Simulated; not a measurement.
# A spherical jellium cluster from 21 to 26 electrons

Which level does each new electron take in a jellium sphere with rs = 2.07 bohr, and at which counts is the cluster hardest to charge further? Each count tries a few candidate levels and keeps the lowest. The background charge grows with the count, so each cluster is neutral; its cation and anion are computed too.

Program: a radial solver, version 2. Model: non-relativistic spin-polarised Kohn-Sham, PBEsol, spherically averaged shells. All values are calculated.

### 1 What is given

* well: a jellium sphere with rs = 2.07 bohr
* functional: PBEsol
* levels: named by radial order: 1s, 1p, 1d, 2s, 1f and so on
* units: hartree and bohr; summary energies in eV
* configuration carried in: 1s2 1p6 1d10 2s2 (N = 20, energy -0.322503)

Each count now gets its runs.

### 2 21 electrons

Candidate: add 1f up. Settings:

```ini
kind = jellium
xc = PBESOL
rs = 2.07  # bohr
electrons = 21
background = 21  # e
configuration = 1s2 1p6 1d10 2s2 1f(up 1, down 0)
```

On the command line:

```console
$ python run_model.py task.json out
```

task.json names the series; the program runs every candidate in turn, and a move starts from the lowest state found so far. In the records, mag is the spin moment and err the last SCF error.

The program writes no log. Results of the run, from its result record (rounded, main fields):

```text
{
  "status": "converged",
  "energy_total [hartree]": -0.276237084,
  "energy_kinetic [hartree]": 4.208752,
  "energy_external [hartree]": -88.8339,
  "energy_hartree [hartree]": 42.76822,
  "energy_xc [hartree]": -4.751171,
  "energy_background [hartree]": 46.33186,
  "orbitals [level, occupation, hartree, mean radius in bohr]": [
    ["1s up", 1, -0.43568, 3.48644],
    ["1p up", 3, -0.329273, 4.28984],
    ["1d up", 5, -0.205229, 4.96189],
    ["2s up", 1, -0.170985, 4.6345],
    ["1f up", 1, -0.0732039, 5.77516],
    ["1s down", 1, -0.4339, 3.45689],
    ["1p down", 3, -0.325691, 4.26446],
    ["1d down", 5, -0.200202, 4.94228],
    ["2s down", 1, -0.167033, 4.63024]
  ],
  "r2_mean [bohr^2]": 23.85636,
  "mag [bohr magneton]": 1,
  "err": 2.5e-10,
  "spill_out [electrons]": 4.729461
}
```

Candidate: add 2p up. Changed: configuration = 1s2 1p6 1d10 2s2 2p(up 1, down 0).

Result:

```text
{
  "status": "converged",
  "energy_total [hartree]": -0.259536637,
  "energy_kinetic [hartree]": 4.130283,
  "energy_external [hartree]": -88.48151,
  "energy_hartree [hartree]": 42.45698,
  "energy_xc [hartree]": -4.697154,
  "energy_background [hartree]": 46.33186,
  "orbitals [level, occupation, hartree, mean radius in bohr]": [
    ["1s up", 1, -0.448879, 3.50193],
    ["1p up", 3, -0.343342, 4.28594],
    ["1d up", 5, -0.219055, 4.95341],
    ["2s up", 1, -0.182077, 4.65304],
    ["2p up", 1, -0.0693775, 6.662],
    ["1s down", 1, -0.44489, 3.52504],
    ["1p down", 3, -0.340718, 4.2904],
    ["1d down", 5, -0.216604, 4.931],
    ["2s down", 1, -0.176174, 4.58257]
  ],
  "r2_mean [bohr^2]": 24.62921,
  "mag [bohr magneton]": 1,
  "err": 8.1e-10,
  "spill_out [electrons]": 4.932611
}
```

Candidate: move 1f up to 2p up: the same state as a run above.

The cation, at the same background. Changed: electrons = 20, configuration = 1s2 1p6 1d10 2s2.

Result:

```text
{
  "status": "converged",
  "energy_total [hartree]": -0.136814106,
  "energy_kinetic [hartree]": 4.050607,
  "energy_external [hartree]": -85.7557,
  "energy_hartree [hartree]": 39.81158,
  "energy_xc [hartree]": -4.575158,
  "energy_background [hartree]": 46.33186,
  "orbitals [level, occupation, hartree, mean radius in bohr]": [
    ["1s up", 1, -0.577912, 3.48008],
    ["1p up", 3, -0.471052, 4.24921],
    ["1d up", 5, -0.344487, 4.87363],
    ["2s up", 1, -0.304545, 4.44976],
    ["1s down", 1, -0.577912, 3.48008],
    ["1p down", 3, -0.471052, 4.24921],
    ["1d down", 5, -0.344487, 4.87363],
    ["2s down", 1, -0.304545, 4.44976]
  ],
  "r2_mean [bohr^2]": 22.5,
  "mag [bohr magneton]": 0,
  "err": 5.5e-10,
  "spill_out [electrons]": 3.921953
}
```

The anion, at the same background (1s2 1p6 1d10 2s2 1f(up 2, down 0)): the run did not converge.

| candidate | configuration | above the lowest (eV) |
| --- | --- | --- |
| add 1f up | 1s2 1p6 1d10 2s2 1f(up 1, down 0) | lowest |
| add 2p up | 1s2 1p6 1d10 2s2 2p(up 1, down 0) | 0.454 |
| move 1f up to 2p up | 1s2 1p6 1d10 2s2 2p(up 1, down 0) | 0.454 |

Lowest: 1s2 1p6 1d10 2s2 1f(up 1, down 0).

From the same record, its empty bound levels (hartree) and its density (bohr, e/bohr³):

```text
empty: [["2p up", -0.056939], ["1f down", -0.067226], ["2p down", -0.052661]]
r: [0.1954, 0.6863, 1.177, 1.668, 2.159, 2.65, 3.141, 3.632, 4.123, 4.614, 5.105, 5.596, 6.087, 6.578, 7.068, 7.559, 8.05, 8.541, 9.032, 9.523]
n: [0.03361, 0.03211, 0.02962, 0.02725, 0.02597, 0.02602, 0.02674, 0.0269, 0.02533, 0.02165, 0.01647, 0.01111, 0.006771, 0.003859, 0.00211, 0.001122, 0.0005884, 0.0003074, 0.0001609, 8.47e-05]
```

### 3 22 electrons

Candidate: add 1f up. Settings:

```ini
kind = jellium
xc = PBESOL
rs = 2.07  # bohr
electrons = 22
background = 22  # e
configuration = 1s2 1p6 1d10 2s2 1f(up 2, down 0)
```

The program writes no log. Results of the run, from its result record (rounded, main fields):

```text
{
  "status": "converged",
  "energy_total [hartree]": -0.242115743,
  "energy_kinetic [hartree]": 4.474605,
  "energy_external [hartree]": -96.07023,
  "energy_hartree [hartree]": 46.27973,
  "energy_xc [hartree]": -4.99327,
  "energy_background [hartree]": 50.06705,
  "orbitals [level, occupation, hartree, mean radius in bohr]": [
    ["1s up", 1, -0.442833, 3.51974],
    ["1p up", 3, -0.338432, 4.32748],
    ["1d up", 5, -0.216487, 4.9898],
    ["2s up", 1, -0.182058, 4.60713],
    ["1f up", 2, -0.0856712, 5.75464],
    ["1s down", 1, -0.439229, 3.4621],
    ["1p down", 3, -0.331376, 4.27979],
    ["1d down", 5, -0.206769, 4.95506],
    ["2s down", 1, -0.174661, 4.60513]
  ],
  "r2_mean [bohr^2]": 24.50663,
  "mag [bohr magneton]": 2,
  "err": 4.6e-10,
  "spill_out [electrons]": 4.88737
}
```

Candidate: add 1f down. Changed: configuration = 1s2 1p6 1d10 2s2 1f(up 1, down 1).

Result:

```text
{
  "status": "converged",
  "energy_total [hartree]": -0.236443616,
  "energy_kinetic [hartree]": 4.472924,
  "energy_external [hartree]": -96.06319,
  "energy_hartree [hartree]": 46.27316,
  "energy_xc [hartree]": -4.986393,
  "energy_background [hartree]": 50.06705,
  "orbitals [level, occupation, hartree, mean radius in bohr]": [
    ["1s up", 1, -0.441417, 3.49083],
    ["1p up", 3, -0.335307, 4.30436],
    ["1d up", 5, -0.212083, 4.97367],
    ["2s up", 1, -0.178918, 4.60752],
    ["1f up", 1, -0.0805096, 5.75417],
    ["1s down", 1, -0.441417, 3.49083],
    ["1p down", 3, -0.335307, 4.30436],
    ["1d down", 5, -0.212083, 4.97367],
    ["2s down", 1, -0.178918, 4.60752],
    ["1f down", 1, -0.0805096, 5.75417]
  ],
  "r2_mean [bohr^2]": 24.51901,
  "mag [bohr magneton]": 0,
  "err": 6.4e-11,
  "spill_out [electrons]": 4.889467
}
```

Candidate: add 2p up. Changed: configuration = 1s2 1p6 1d10 2s2 1f(up 1, down 0) 2p(up 1, down 0).

Result:

```text
{
  "status": "converged",
  "energy_total [hartree]": -0.221290263,
  "energy_kinetic [hartree]": 4.40218,
  "energy_external [hartree]": -95.73851,
  "energy_hartree [hartree]": 45.98859,
  "energy_xc [hartree]": -4.940606,
  "energy_background [hartree]": 50.06705,
  "orbitals [level, occupation, hartree, mean radius in bohr]": [
    ["1s up", 1, -0.45444, 3.53828],
    ["1p up", 3, -0.35106, 4.32573],
    ["1d up", 5, -0.228996, 4.98305],
    ["2s up", 1, -0.191689, 4.62525],
    ["1f up", 1, -0.0977919, 5.73938],
    ["2p up", 1, -0.0764519, 6.47541],
    ["1s down", 1, -0.448135, 3.53626],
    ["1p down", 3, -0.344638, 4.31031],
    ["1d down", 5, -0.221652, 4.94847],
    ["2s down", 1, -0.182147, 4.56157]
  ],
  "r2_mean [bohr^2]": 25.15425,
  "mag [bohr magneton]": 2,
  "err": 1.8e-09,
  "spill_out [electrons]": 5.09608
}
```

Candidate: move 1f up to 1f down: the same state as a run above.

Candidate: move 1f up to 2p up: the same state as a run above.

The cation, at the same background. Changed: electrons = 21, configuration = 1s2 1p6 1d10 2s2 1f(up 1, down 0).

Result:

```text
{
  "status": "converged",
  "energy_total [hartree]": -0.0901993995,
  "energy_kinetic [hartree]": 4.323421,
  "energy_external [hartree]": -92.87508,
  "energy_hartree [hartree]": 43.20683,
  "energy_xc [hartree]": -4.812428,
  "energy_background [hartree]": 50.06705,
  "orbitals [level, occupation, hartree, mean radius in bohr]": [
    ["1s up", 1, -0.584089, 3.51434],
    ["1p up", 3, -0.479311, 4.28991],
    ["1d up", 5, -0.355105, 4.90895],
    ["2s up", 1, -0.315483, 4.44001],
    ["1f up", 1, -0.219442, 5.55937],
    ["1s down", 1, -0.581992, 3.48384],
    ["1p down", 3, -0.475392, 4.26567],
    ["1d down", 5, -0.349802, 4.89197],
    ["2s down", 1, -0.311578, 4.44215]
  ],
  "r2_mean [bohr^2]": 23.19949,
  "mag [bohr magneton]": 1,
  "err": 1.4e-09,
  "spill_out [electrons]": 4.087605
}
```

The anion, at the same background (1s2 1p6 1d10 2s2 1f(up 3, down 0)): an occupied level came out unbound, so its energy isn't used.

| candidate | configuration | above the lowest (eV) |
| --- | --- | --- |
| add 1f up | 1s2 1p6 1d10 2s2 1f(up 2, down 0) | lowest |
| add 1f down | 1s2 1p6 1d10 2s2 1f(up 1, down 1) | 0.154 |
| add 2p up | 1s2 1p6 1d10 2s2 1f(up 1, down 0) 2p(up 1, down 0) | 0.567 |
| move 1f up to 1f down | 1s2 1p6 1d10 2s2 1f(up 1, down 1) | 0.154 |
| move 1f up to 2p up | 1s2 1p6 1d10 2s2 1f(up 1, down 0) 2p(up 1, down 0) | 0.567 |

Lowest: 1s2 1p6 1d10 2s2 1f(up 2, down 0).

### 4 23 electrons

Candidate: add 1f up. Settings:

```ini
kind = jellium
xc = PBESOL
rs = 2.07  # bohr
electrons = 23
background = 23  # e
configuration = 1s2 1p6 1d10 2s2 1f(up 3, down 0)
```

The program writes no log. Results of the run, from its result record (rounded, main fields):

```text
{
  "status": "converged",
  "energy_total [hartree]": -0.219505336,
  "energy_kinetic [hartree]": 4.73727,
  "energy_external [hartree]": -103.558,
  "energy_hartree [hartree]": 49.92534,
  "energy_xc [hartree]": -5.241332,
  "energy_background [hartree]": 53.9172,
  "orbitals [level, occupation, hartree, mean radius in bohr]": [
    ["1s up", 1, -0.44873, 3.5512],
    ["1p up", 3, -0.346178, 4.36425],
    ["1d up", 5, -0.226239, 5.01877],
    ["2s up", 1, -0.191854, 4.58668],
    ["1f up", 3, -0.09673, 5.74596],
    ["1s down", 1, -0.443316, 3.46646],
    ["1p down", 3, -0.335773, 4.29634],
    ["1d down", 5, -0.212118, 4.97177],
    ["2s down", 1, -0.181384, 4.59061]
  ],
  "r2_mean [bohr^2]": 25.11273,
  "mag [bohr magneton]": 3,
  "err": 1.3e-09,
  "spill_out [electrons]": 5.029974
}
```

Candidate: add 1f down. Changed: configuration = 1s2 1p6 1d10 2s2 1f(up 2, down 1).

Result:

```text
{
  "status": "converged",
  "energy_total [hartree]": -0.208662066,
  "energy_kinetic [hartree]": 4.73411,
  "energy_external [hartree]": -103.5448,
  "energy_hartree [hartree]": 49.9131,
  "energy_xc [hartree]": -5.228279,
  "energy_background [hartree]": 53.9172,
  "orbitals [level, occupation, hartree, mean radius in bohr]": [
    ["1s up", 1, -0.447614, 3.52275],
    ["1p up", 3, -0.343427, 4.3428],
    ["1d up", 5, -0.222335, 5.00502],
    ["2s up", 1, -0.189337, 4.58981],
    ["1f up", 2, -0.0921912, 5.74647],
    ["1s down", 1, -0.445813, 3.4947],
    ["1p down", 3, -0.339975, 4.32041],
    ["1d down", 5, -0.21766, 4.98963],
    ["2s down", 1, -0.18588, 4.59137],
    ["1f down", 1, -0.0867936, 5.74553]
  ],
  "r2_mean [bohr^2]": 25.13357,
  "mag [bohr magneton]": 1,
  "err": 2.6e-10,
  "spill_out [electrons]": 5.034339
}
```

Candidate: add 2p up. Changed: configuration = 1s2 1p6 1d10 2s2 1f(up 2, down 0) 2p(up 1, down 0).

Result:

```text
{
  "status": "converged",
  "energy_total [hartree]": -0.195201434,
  "energy_kinetic [hartree]": 4.670455,
  "energy_external [hartree]": -103.2446,
  "energy_hartree [hartree]": 49.65146,
  "energy_xc [hartree]": -5.189702,
  "energy_background [hartree]": 53.9172,
  "orbitals [level, occupation, hartree, mean radius in bohr]": [
    ["1s up", 1, -0.458985, 3.57267],
    ["1p up", 3, -0.357587, 4.36442],
    ["1d up", 5, -0.237638, 5.01347],
    ["2s up", 1, -0.200231, 4.60422],
    ["1f up", 2, -0.107822, 5.73277],
    ["2p up", 1, -0.0829505, 6.32742],
    ["1s down", 1, -0.450413, 3.54636],
    ["1p down", 3, -0.347523, 4.33111],
    ["1d down", 5, -0.225708, 4.96917],
    ["2s down", 1, -0.187461, 4.54945]
  ],
  "r2_mean [bohr^2]": 25.66508,
  "mag [bohr magneton]": 3,
  "err": 1.9e-09,
  "spill_out [electrons]": 5.241478
}
```

Candidate: move 1f up to 1f down: the same state as a run above.

Candidate: move 1f up to 2p up: the same state as a run above.

The cation, at the same background. Changed: electrons = 22, configuration = 1s2 1p6 1d10 2s2 1f(up 2, down 0).

Result:

```text
{
  "status": "converged",
  "energy_total [hartree]": -0.0565634255,
  "energy_kinetic [hartree]": 4.592115,
  "energy_external [hartree]": -100.2449,
  "energy_hartree [hartree]": 46.73499,
  "energy_xc [hartree]": -5.055992,
  "energy_background [hartree]": 53.9172,
  "orbitals [level, occupation, hartree, mean radius in bohr]": [
    ["1s up", 1, -0.589093, 3.54657],
    ["1p up", 3, -0.48622, 4.32907],
    ["1d up", 5, -0.364228, 4.94381],
    ["2s up", 1, -0.325064, 4.43386],
    ["1f up", 2, -0.230356, 5.57312],
    ["1s down", 1, -0.584966, 3.48721],
    ["1p down", 3, -0.478607, 4.28319],
    ["1d down", 5, -0.354048, 4.91295],
    ["2s down", 1, -0.317732, 4.44133]
  ],
  "r2_mean [bohr^2]": 23.85656,
  "mag [bohr magneton]": 2,
  "err": 1.4e-09,
  "spill_out [electrons]": 4.238047
}
```

The anion, at the same background (1s2 1p6 1d10 2s2 1f(up 4, down 0)): an occupied level came out unbound, so its energy isn't used.

| candidate | configuration | above the lowest (eV) |
| --- | --- | --- |
| add 1f up | 1s2 1p6 1d10 2s2 1f(up 3, down 0) | lowest |
| add 1f down | 1s2 1p6 1d10 2s2 1f(up 2, down 1) | 0.295 |
| add 2p up | 1s2 1p6 1d10 2s2 1f(up 2, down 0) 2p(up 1, down 0) | 0.661 |
| move 1f up to 1f down | 1s2 1p6 1d10 2s2 1f(up 2, down 1) | 0.295 |
| move 1f up to 2p up | 1s2 1p6 1d10 2s2 1f(up 2, down 0) 2p(up 1, down 0) | 0.661 |

Lowest: 1s2 1p6 1d10 2s2 1f(up 3, down 0).

### 5 24 electrons

Candidate: add 1f up. Settings:

```ini
kind = jellium
xc = PBESOL
rs = 2.07  # bohr
electrons = 24
background = 24  # e
configuration = 1s2 1p6 1d10 2s2 1f(up 4, down 0)
```

The program writes no log. Results of the run, from its result record (rounded, main fields):

```text
{
  "status": "converged",
  "energy_total [hartree]": -0.207770101,
  "energy_kinetic [hartree]": 4.995824,
  "energy_external [hartree]": -111.2895,
  "energy_hartree [hartree]": 53.69955,
  "energy_xc [hartree]": -5.49429,
  "energy_background [hartree]": 57.88059,
  "orbitals [level, occupation, hartree, mean radius in bohr]": [
    ["1s up", 1, -0.453663, 3.58091],
    ["1p up", 3, -0.352815, 4.40023],
    ["1d up", 5, -0.2348, 5.04867],
    ["2s up", 1, -0.200663, 4.57218],
    ["1f up", 4, -0.106666, 5.74594],
    ["1s down", 1, -0.446485, 3.46982],
    ["1p down", 3, -0.339197, 4.31355],
    ["1d down", 5, -0.21653, 4.9913],
    ["2s down", 1, -0.187399, 4.5844]
  ],
  "r2_mean [bohr^2]": 25.68871,
  "mag [bohr magneton]": 4,
  "err": 4.1e-10,
  "spill_out [electrons]": 5.159804
}
```

Candidate: add 1f down. Changed: configuration = 1s2 1p6 1d10 2s2 1f(up 3, down 1).

Result:

```text
{
  "status": "converged",
  "energy_total [hartree]": -0.192152371,
  "energy_kinetic [hartree]": 4.991382,
  "energy_external [hartree]": -111.2709,
  "energy_hartree [hartree]": 53.68244,
  "energy_xc [hartree]": -5.47562,
  "energy_background [hartree]": 57.88059,
  "orbitals [level, occupation, hartree, mean radius in bohr]": [
    ["1s up", 1, -0.452796, 3.55281],
    ["1p up", 3, -0.350376, 4.38006],
    ["1d up", 5, -0.231304, 5.03661],
    ["2s up", 1, -0.198633, 4.57716],
    ["1f up", 3, -0.102621, 5.74684],
    ["1s down", 1, -0.449215, 3.49776],
    ["1p down", 3, -0.343606, 4.33735],
    ["1d down", 5, -0.222246, 5.00861],
    ["2s down", 1, -0.192084, 4.58376],
    ["1f down", 1, -0.0922672, 5.74577]
  ],
  "r2_mean [bohr^2]": 25.71527,
  "mag [bohr magneton]": 2,
  "err": 5.5e-10,
  "spill_out [electrons]": 5.166409
}
```

Candidate: add 2p up. Changed: configuration = 1s2 1p6 1d10 2s2 1f(up 3, down 0) 2p(up 1, down 0).

Result:

```text
{
  "status": "converged",
  "energy_total [hartree]": -0.180549102,
  "energy_kinetic [hartree]": 4.934194,
  "energy_external [hartree]": -110.9927,
  "energy_hartree [hartree]": 53.44085,
  "energy_xc [hartree]": -5.443466,
  "energy_background [hartree]": 57.88059,
  "orbitals [level, occupation, hartree, mean radius in bohr]": [
    ["1s up", 1, -0.462747, 3.6052],
    ["1p up", 3, -0.363177, 4.40214],
    ["1d up", 5, -0.245243, 5.04462],
    ["2s up", 1, -0.207948, 4.58906],
    ["1f up", 3, -0.116872, 5.73443],
    ["2p up", 1, -0.0890302, 6.20697],
    ["1s down", 1, -0.451985, 3.55518],
    ["1p down", 3, -0.349631, 4.35235],
    ["1d down", 5, -0.228998, 4.99219],
    ["2s down", 1, -0.192262, 4.54447]
  ],
  "r2_mean [bohr^2]": 26.16593,
  "mag [bohr magneton]": 4,
  "err": 1.2e-09,
  "spill_out [electrons]": 5.371999
}
```

Candidate: move 1f up to 1f down: the same state as a run above.

Candidate: move 1f up to 2p up: the same state as a run above.

The cation, at the same background. Changed: electrons = 23, configuration = 1s2 1p6 1d10 2s2 1f(up 3, down 0).

Result:

```text
{
  "status": "converged",
  "energy_total [hartree]": -0.0349817736,
  "energy_kinetic [hartree]": 4.856075,
  "energy_external [hartree]": -107.8588,
  "energy_hartree [hartree]": 50.39194,
  "energy_xc [hartree]": -5.304821,
  "energy_background [hartree]": 57.88059,
  "orbitals [level, occupation, hartree, mean radius in bohr]": [
    ["1s up", 1, -0.593162, 3.57696],
    ["1p up", 3, -0.492041, 4.36701],
    ["1d up", 5, -0.372143, 4.97852],
    ["2s up", 1, -0.333572, 4.43121],
    ["1f up", 3, -0.240039, 5.59036],
    ["1s down", 1, -0.587088, 3.4899],
    ["1p down", 3, -0.480936, 4.30129],
    ["1d down", 5, -0.357433, 4.93591],
    ["2s down", 1, -0.323169, 4.44615]
  ],
  "r2_mean [bohr^2]": 24.48138,
  "mag [bohr magneton]": 3,
  "err": 1.1e-09,
  "spill_out [electrons]": 4.375583
}
```

The anion, at the same background (1s2 1p6 1d10 2s2 1f(up 5, down 0)): an occupied level came out unbound, so its energy isn't used.

| candidate | configuration | above the lowest (eV) |
| --- | --- | --- |
| add 1f up | 1s2 1p6 1d10 2s2 1f(up 4, down 0) | lowest |
| add 1f down | 1s2 1p6 1d10 2s2 1f(up 3, down 1) | 0.425 |
| add 2p up | 1s2 1p6 1d10 2s2 1f(up 3, down 0) 2p(up 1, down 0) | 0.741 |
| move 1f up to 1f down | 1s2 1p6 1d10 2s2 1f(up 3, down 1) | 0.425 |
| move 1f up to 2p up | 1s2 1p6 1d10 2s2 1f(up 3, down 0) 2p(up 1, down 0) | 0.741 |

Kept: 1s2 1p6 1d10 2s2 1f(up 4, down 0).

From the same record, its empty bound levels (hartree) and its density (bohr, e/bohr³):

```text
empty: [["2p up", -0.080038], ["1f down", -0.085726], ["2p down", -0.066463]]
r: [0.2027, 0.7122, 1.222, 1.731, 2.24, 2.75, 3.259, 3.769, 4.278, 4.788, 5.297, 5.807, 6.316, 6.825, 7.335, 7.844, 8.354, 8.863, 9.373, 9.882]
n: [0.03355, 0.03185, 0.02903, 0.02639, 0.02502, 0.02527, 0.02646, 0.02722, 0.02617, 0.02272, 0.01744, 0.01175, 0.00708, 0.003961, 0.002112, 0.001095, 0.0005592, 0.0002848, 0.0001453, 7.47e-05]
```

(Part 1 of 2 ends here.)
